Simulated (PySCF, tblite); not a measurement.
# C₄H₁₃GeSi radical: geometry, infrared bands and EPR parameters

Wanted: the infrared bands and EPR parameters of C₄H₁₃GeSi radical (`CC(C)[C]([SiH3])[GeH3]`), by calculation.

Programs: tblite 0.8.0 and PySCF 2.14.0, with density-fitted response routines of our own. Each step states its level of theory. These are calculated values for one molecule in the gas phase, unless marked as measured. Atoms are numbered from 0 throughout.

### 1 The molecule as given

19 atoms, charge 0, multiplicity 2; geometry from: force field or distance geometry start.

Bonds of the start (Å): C0–C1 1.53, C1–C2 1.53, C1–C3 1.55, C3–Si4 1.88, C3–Ge5 1.95, C0–H6 1.12, C0–H7 1.12, C0–H8 1.11, C1–H9 1.12, C2–H10 1.11, C2–H11 1.11, C2–H12 1.12, Si4–H13 1.47, Si4–H14 1.47, Si4–H15 1.47, Ge5–H16 1.55, Ge5–H17 1.55, Ge5–H18 1.56.

### 2 Relaxing the molecule with GFN2-xTB

Job settings and geometry (Å):

```
{"job": {"kind": "relax", "xc": "GFN2-xTB", "basis": "xTB"}, "charge": 0, "multiplicity": 2}
C     -0.844200     0.266800    -1.463900
C     -0.854700    -0.481600    -0.134300
C     -1.988300    -0.009300     0.772600
C      0.496000    -0.395000     0.620700
Si     1.852300    -1.448000    -0.137000
Ge     1.153500     1.411500     0.955900
H     -1.801800     0.074500    -2.008000
H     -0.760300     1.369900    -1.302100
H     -0.012100    -0.073700    -2.107300
H     -1.051900    -1.559900    -0.340500
H     -1.922400     1.081600     0.967800
H     -1.987200    -0.555000     1.738400
H     -2.977700    -0.201300     0.284700
H      1.366500    -2.817100    -0.355900
H      3.011400    -1.469000     0.758900
H      2.259900    -0.864500    -1.419400
H      0.101500     2.256100     1.719600
H      1.509000     2.088600    -0.388100
H      2.440800     1.334700     1.830400
```

Launch:

```
$ OMP_NUM_THREADS=1 python probes_run.py task.json out
```

This one command runs all jobs of the session in turn.

Output:

```text
step      E/eV     max force
  0    -510.23646    1.799
  1    -510.36367    1.223
  2    -510.43744    0.740
  3    -510.46981    0.513
  4    -510.49658    0.271
  5    -510.50582    0.277
  6    -510.51536    0.252
  7    -510.52276    0.284
  8    -510.53200    0.271
  9    -510.54157    0.301
 10    -510.55195    0.339
 11    -510.56147    0.257
 12    -510.56924    0.224
 13    -510.57528    0.164
 14    -510.58045    0.232
 15    -510.58490    0.193
 16    -510.58900    0.149
 17    -510.59304    0.163
 18    -510.59695    0.142
 19    -510.60071    0.132
 20    -510.60431    0.122
 21    -510.60797    0.141
 22    -510.61212    0.159
 23    -510.61659    0.172
 24    -510.62027    0.153
 25    -510.62266    0.103
 26    -510.62436    0.096
 27    -510.62596    0.110
 28    -510.62759    0.116
 29    -510.62892    0.071
 30    -510.62981    0.067
 31    -510.63052    0.056
 32    -510.63126    0.086
 33    -510.63196    0.077
 34    -510.63245    0.048
 35    -510.63278    0.045
 36    -510.63309    0.053
 37    -510.63350    0.082
 38    -510.63395    0.082
 39    -510.63429    0.050
 40    -510.63450    0.045
 41    -510.63466    0.046
 42    -510.63488    0.042
 43    -510.63515    0.051
 44    -510.63543    0.038
 45    -510.63568    0.033
 46    -510.63591    0.033
 47    -510.63614    0.037
 48    -510.63639    0.036
 49    -510.63663    0.043
 50    -510.63686    0.039
 51    -510.63714    0.034
 52    -510.63744    0.035
 53    -510.63770    0.043
 54    -510.63790    0.041
 55    -510.63806    0.030
 56    -510.63823    0.035
 57    -510.63838    0.032
 58    -510.63850    0.019
 59    -510.63858    0.018
 60    -510.63865    0.025
 61    -510.63871    0.023
 62    -510.63877    0.014
 63    -510.63881    0.014
 64    -510.63885    0.014
 65    -510.63889    0.017
 66    -510.63893    0.018
 67    -510.63897    0.016
 68    -510.63900    0.016
 69    -510.63904    0.016
 70    -510.63911    0.022
 71    -510.63920    0.025
 72    -510.63930    0.022
 73    -510.63938    0.024
 74    -510.63944    0.021
 75    -510.63949    0.016
 76    -510.63955    0.016
 77    -510.63959    0.012
 78    -510.63962    0.011
 79    -510.63965    0.012
 80    -510.63970    0.016
 81    -510.63976    0.018
 82    -510.63982    0.018
 83    -510.63987    0.016
 84    -510.63991    0.015
 85    -510.63996    0.017
 86    -510.64001    0.016
 87    -510.64006    0.017
 88    -510.64011    0.016
 89    -510.64014    0.016
 90    -510.64020    0.017
 91    -510.64027    0.019
 92    -510.64035    0.021
 93    -510.64045    0.024
 94    -510.64058    0.029
 95    -510.64078    0.041
 96    -510.64105    0.044
 97    -510.64137    0.051
 98    -510.64165    0.044
 99    -510.64190    0.036
100    -510.64215    0.053
101    -510.64250    0.052
102    -510.64293    0.048
103    -510.64321    0.043
104    -510.64346    0.042
105    -510.64383    0.043
106    -510.64394    0.066
107    -510.64446    0.041
108    -510.64476    0.042
109    -510.64546    0.060
110    -510.64598    0.062
111    -510.64673    0.058
112    -510.64711    0.098
113    -510.64733    0.086
114    -510.64793    0.057
115    -510.64812    0.027
116    -510.64826    0.021
117    -510.64829    0.020
118    -510.64834    0.021
119    -510.64843    0.022
120    -510.64853    0.020
121    -510.64864    0.021
122    -510.64876    0.019
123    -510.64888    0.021
124    -510.64901    0.028
125    -510.64914    0.034
126    -510.64926    0.030
127    -510.64942    0.033
128    -510.64959    0.024
129    -510.64974    0.024
130    -510.64987    0.029
131    -510.65008    0.034
132    -510.65024    0.032
133    -510.65033    0.038
134    -510.65045    0.024
135    -510.65055    0.020
136    -510.65070    0.023
137    -510.65084    0.031
138    -510.65106    0.036
139    -510.65128    0.035
140    -510.65143    0.044
141    -510.65154    0.049
142    -510.65173    0.036
143    -510.65190    0.022
144    -510.65203    0.018
145    -510.65213    0.020
146    -510.65222    0.025
147    -510.65233    0.028
148    -510.65249    0.033
149    -510.65270    0.036
150    -510.65298    0.042
151    -510.65333    0.040
152    -510.65388    0.035
153    -510.65409    0.032
154    -510.65441    0.038
155    -510.65482    0.038
156    -510.65513    0.036
157    -510.65537    0.047
158    -510.65564    0.051
159    -510.65602    0.048
160    -510.65629    0.026
161    -510.65639    0.031
162    -510.65654    0.032
163    -510.65669    0.038
164    -510.65686    0.033
165    -510.65700    0.034
166    -510.65714    0.029
167    -510.65730    0.031
168    -510.65749    0.028
169    -510.65769    0.031
170    -510.65791    0.033
171    -510.65818    0.038
172    -510.65852    0.041
173    -510.65887    0.047
174    -510.65917    0.055
175    -510.65943    0.047
176    -510.65966    0.035
177    -510.65991    0.025
178    -510.66011    0.032
179    -510.66025    0.029
180    -510.66040    0.027
181    -510.66054    0.030
182    -510.66069    0.025
183    -510.66087    0.028
184    -510.66113    0.029
185    -510.66135    0.033
186    -510.66166    0.034
187    -510.66202    0.036
188    -510.66249    0.039
189    -510.66290    0.040
190    -510.66315    0.050
191    -510.66344    0.031
192    -510.66369    0.031
193    -510.66390    0.038
194    -510.66411    0.029
195    -510.66433    0.022
196    -510.66442    0.017
197    -510.66452    0.017
198    -510.66460    0.021
199    -510.66471    0.020
200    -510.66481    0.020
201    -510.66491    0.022
202    -510.66500    0.022
203    -510.66511    0.021
204    -510.66527    0.027
205    -510.66541    0.029
206    -510.66556    0.031
207    -510.66571    0.029
208    -510.66587    0.025
209    -510.66604    0.031
210    -510.66617    0.025
211    -510.66627    0.017
212    -510.66635    0.013
213    -510.66642    0.013
214    -510.66646    0.012
215    -510.66648    0.007
```

The steps of the relaxation: (not every step is listed)

```tsv
step	energy from step 0 (eV)	largest force (eV/Å)
0	0.0000	1.7992
1	-0.1272	1.2228
2	-0.2010	0.7404
3	-0.2333	0.5133
4	-0.2601	0.2707
5	-0.2694	0.2765
6	-0.2789	0.2521
7	-0.2863	0.2844
8	-0.2955	0.2712
28	-0.3911	0.1158
48	-0.3999	0.0357
68	-0.4025	0.0163
88	-0.4036	0.0158
108	-0.4083	0.0415
128	-0.4131	0.0243
148	-0.4160	0.0333
168	-0.4210	0.0276
188	-0.4260	0.0391
208	-0.4294	0.0255
210	-0.4297	0.0248
211	-0.4298	0.0166
212	-0.4299	0.0129
213	-0.4300	0.0131
214	-0.4300	0.0116
215	-0.4300	0.0075
```

Distances of close pairs at the start and the end, largest changes first:

```tsv
bond	before (Å)	after (Å)	change (Å)
Ge5–H18	1.558	1.494	-0.064
C1–C3	1.550	1.491	-0.059
Ge5–H16	1.550	1.503	-0.047
Ge5–H17	1.546	1.504	-0.042
C2–H12	1.120	1.088	-0.031
C0–H6	1.118	1.088	-0.030
C0–H7	1.118	1.089	-0.029
C2–H11	1.109	1.088	-0.021
```

The final coordinates are the input of the step that follows.

### 3 Harmonic vibrations with GFN2-xTB

Job settings and geometry (Å):

```
{"job": {"kind": "ir", "xc": "GFN2-xTB", "basis": "xTB"}, "charge": 0, "multiplicity": 2}
C     -0.938113     0.172842    -1.640434
C     -0.807678    -0.453111    -0.242487
C     -1.859088     0.146126     0.687866
C      0.581400    -0.244763     0.258023
Si     1.889867    -1.517235    -0.115690
Ge     1.063065     1.421638     1.116434
H     -1.945014     0.025541    -2.025392
H     -0.737541     1.241690    -1.586910
H     -0.227939    -0.282270    -2.326485
H     -0.999117    -1.529359    -0.344662
H     -1.730761     1.226774     0.752496
H     -1.763412    -0.274918     1.686877
H     -2.860542    -0.062870     0.316647
H      1.258430    -2.841729    -0.129048
H      2.936440    -1.457904     0.906981
H      2.506386    -1.281750    -1.432383
H      0.474306     1.563888     2.492171
H      0.602792     2.636481     0.357986
H      2.546715     1.520180     1.260547
```

Output:

```text
mode    cm-1     km/mol
  1      24.0      0.12
  2      43.0      0.30
  3     113.3      0.49
  4     144.7      0.46
  5     154.6      0.38
  6     168.7      0.92
  7     221.7      0.24
  8     255.9      0.09
  9     321.4      1.20
 10     368.8      3.47
 11     435.6      0.92
 12     453.2     25.65
 13     477.4     11.85
 14     506.6     14.32
 15     554.1    144.61
 16     569.8    108.98
 17     770.3    216.54
 18     779.9    514.52
 19     793.7    186.79
 20     808.8    245.15
 21     852.3    137.27
 22     862.7    175.43
 23     885.3     12.93
 24     913.3     20.49
 25     941.3      2.82
 26     975.4      0.82
 27    1045.4      9.39
 28    1109.7      2.87
 29    1143.5      8.86
 30    1191.4      9.51
 31    1284.3      1.25
 32    1333.4      9.13
 33    1388.3      5.97
 34    1404.5      1.87
 35    1480.4      1.31
 36    1486.3      1.67
 37    1492.1      4.02
 38    1497.7      3.72
 39    1924.7    221.19
 40    1981.4    432.76
 41    2059.5    403.19
 42    2159.9    305.35
 43    2217.1    296.43
 44    2238.2    308.20
 45    2891.2     49.94
 46    2995.4     30.26
 47    3016.0     45.63
 48    3018.2      2.83
 49    3023.3     55.32
 50    3024.6     40.21
 51    3037.0     29.78
```

Which atoms move in the most intense modes:

```tsv
cm⁻¹	km/mol	atoms
780	514.5	H18 20 %, H14 19 %, H17 17 %, H15 16 %
809	245.2	H15 22 %, H14 20 %, H16 14 %, H13 14 %
1925	221.2	H17 54 %, H16 35 %, H18 10 %
1981	432.8	H16 59 %, H17 39 %
2060	403.2	H18 88 %
2160	305.4	H15 95 %
2217	296.4	H13 96 %
2238	308.2	H14 96 %
```

### 4 EPR parameters: B3LYP/def2-TZVP-core+pcH-1

Settings changed since step 3:

```diff
@@ -1,2 +1,2 @@
-{"job": {"kind": "ir", "xc": "GFN2-xTB", "basis": "xTB"}, "charge": 0, "multiplicity": 2}
+{"job": {"kind": "epr", "basis": "pcH-1"}, "charge": 0, "multiplicity": 2}
 C     -0.938113     0.172842    -1.640434
```

Level: UKS B3LYP, def2-TZVP-core on Ge, pcH-1 on C H Si, non-relativistic, mean-field spin-orbit, GIAO.

Output:

```text
UKS, coarse grid
  cycle   1  E = -2526.67071767  |g| = 1.34e+00
  cycle   2  E = -2526.61594050  |g| = 9.01e-01
  cycle   3  E = -2526.73715141  |g| = 3.69e-01
  cycle   4  E = -2526.77069997  |g| = 6.48e-02
  cycle   5  E = -2526.77287769  |g| = 1.58e-02
  cycle   6  E = -2526.77299375  |g| = 3.15e-03
  cycle   7  E = -2526.77299940  |g| = 1.39e-03
  cycle   8  E = -2526.77299881  |g| = 5.10e-04
UKS, final grid
  cycle   1  E = -2526.77302947  |g| = 4.87e-04
  cycle   2  E = -2526.77302941  |g| = 6.24e-04
  cycle   3  E = -2526.77302958  |g| = 5.17e-05
  cycle   4  E = -2526.77302958  |g| = 3.45e-05
  cycle   5  E = -2526.77302958  |g| = 1.46e-05
E = -2526.77302958 Eh   <S^2> = 0.7541 (exact 0.7500)
g shifts (ppm)      1          2          3
  rmc          -136       -136       -136
  gc             33         -4         32
  oz_so       -1776       -238        429
  total       -1879       -378        325
hyperfine (MHz)  atom isotope    a_iso     a_fc   dipolar eigenvalues
    0   13C      67.81      67.82     -5.38     -5.31     10.69
    1   13C     -24.61     -24.61     -2.61      0.76      1.84
    2   13C      17.54      17.54     -2.29     -2.11      4.39
    3   13C      86.28      86.47    -72.14    -70.10    142.24
    4  29Si      43.95      44.02     -2.16      0.08      2.08
    5  73Ge      19.46      19.76     -0.87     -0.53      1.40
    6    1H      22.99      22.98     -3.34     -1.58      4.92
    7    1H      -3.18      -3.18     -5.07     -2.02      7.09
    8    1H      -2.09      -2.09     -5.40     -2.01      7.41
    9    1H      22.17      22.17     -4.61     -4.04      8.65
   10    1H      -1.74      -1.74     -2.79     -2.36      5.15
   11    1H      -2.05      -2.05     -3.98     -2.36      6.34
   12    1H       3.83       3.83     -2.02     -1.43      3.45
   13    1H      16.27      16.27     -3.05     -2.52      5.57
   14    1H      19.76      19.76     -3.21     -2.44      5.65
   15    1H      86.14      86.14     -3.35     -1.39      4.74
   16    1H      63.59      63.60     -2.56     -2.13      4.69
   17    1H      47.74      47.75     -2.36     -2.09      4.45
   18    1H      -0.05      -0.04     -2.76     -2.37      5.13
```

Wall time 5.3 min (1 thread of Arm Neoverse V1, shared host); peak memory 1.5 GiB.

Principal g values 2.00044, 2.00194, 2.00264; g(iso) = 2.00168, against 2.00232 for a free electron.

Mean a(iso) over the nuclei that a row names, and the largest dipolar term of the row (other rows stand at the frozen geometry):

```tsv
nuclei	isotope	a(iso) (MHz)	a(iso) (G, at g = 2.0023)	largest dipolar term (MHz)
C3	13C	86.3	30.8	142.2
Si4	29Si	43.9	15.7	-2.2
C0, C2	13C	42.7	15.2	10.7
H13, H14, H15	1H	40.7	14.5	5.6
H16, H17, H18	1H	37.1	13.2	5.1
C1	13C	-24.6	-8.8	-2.6
H9	1H	22.2	7.9	8.6
Ge5	73Ge	19.5	6.9	1.4
H6, H7, H8, H10, H11, H12	1H	3.0	1.1	7.4
```

Mulliken spin populations:

C0 0.04; C1 -0.08; C2 0.01; C3 0.97; Si4 -0.04; Ge5 -0.05; H6 0.01; H7 0.00; H8 0.00; H9 0.01; H10 0.00; H11 0.00; H12 0.00; H13 0.01; H14 0.01; H15 0.05; H16 0.03; H17 0.03; H18 0.00

In first order the couplings over 0.8 MHz of 1H give 224 distinct lines over 97.5 G, if the averaged nuclei exchange fast; the same motion can average rows kept apart here too.

Orbitals, density, ELF and potential are computed afterwards from the orbital file.

ELF in a plane through or near 5 of the atoms.

Ten even steps from ' ' (0.00) to '@' (1.00):
```
                                                        
                                                        
                      --####++..                        
                    --@@@@@@@@%%..                      
                    ++@@@@@@@@@@..                      
                  ..==@@@@@@@@==                        
                    ..==****--    --++--..              
                    ..::--::    --**##++..              
      ==@@@@@@++    --**##++  ..++--==++==--..          
    ::@@@@@@@@@@**--**####**--==##..::@@@@@@%%..        
    ::@@@@@@@@@@**--##%%****++++%%####@@@@@@@@::        
    ..**@@@@@@**....--++----####**--::##@@@@**          
        ..----::::--**--  ==@@@@@@==                    
            ..**@@@@@@##  ::@@@@@@--                    
            ..**@@@@@@##    --**--                      
              ::++####==                                
                  ....                                  
                                                        
                                                        
                                                        
```
The map spans 11.8 Å across and 11.0 Å up, centred on the molecule. Atoms in the plane (x, y in Å): C2 (1.7, 0.4), H9 (0.6, -1.4), H12 (2.7, -0.1), H14 (-3.3, -0.1), H16 (-0.4, 2.9).

On the surface of density 0.002 e/bohr³ the electrostatic potential runs from -0.06 to 0.86 V.

The spin density lies nearest to C3 70 %.

### 5 Results

| quantity | value |
| --- | --- |
| strongest single infrared mode (GFN2-xTB) | 780 cm⁻¹, 515 km/mol |
| zero-point energy (GFN2-xTB) | 89.8 kcal/mol |
| g(iso) (B3LYP) | 2.00168 |
| ⟨S²⟩ | 0.754 (exact 0.75) |
| largest a(iso) (averaged by class) | 13C on C3, 86.3 MHz |
| potential on the surface of density 0.002 e/bohr³, 1st and 99th percentile | -0.06 V and 0.86 V |

What this shows: Relaxing lowered the energy by 0.430 eV in 215 steps; the close pair that moved most is Ge5–H18, from 1.558 to 1.494 Å. No mode is imaginary among the 51: a minimum at this level. The strongest single mode, at 780 cm⁻¹, has its largest shares on H18, H14, H17 and H15 (the list is cut at 4 atoms). Unscaled tight-binding wavenumbers are off by several per cent, some by more. Its intensities can rank the bands wrongly. C3 carries the largest spin population, 0.97 e. The isotropic g lies 0.6 ppt below the free-electron value. The hyperfine terms hold no scalar relativity, which the heavier nuclei need. These values are for one conformer; the search (at its own cheap level) found 1 more, at 1.29 kcal/mol, and measured spectra average over such forms.
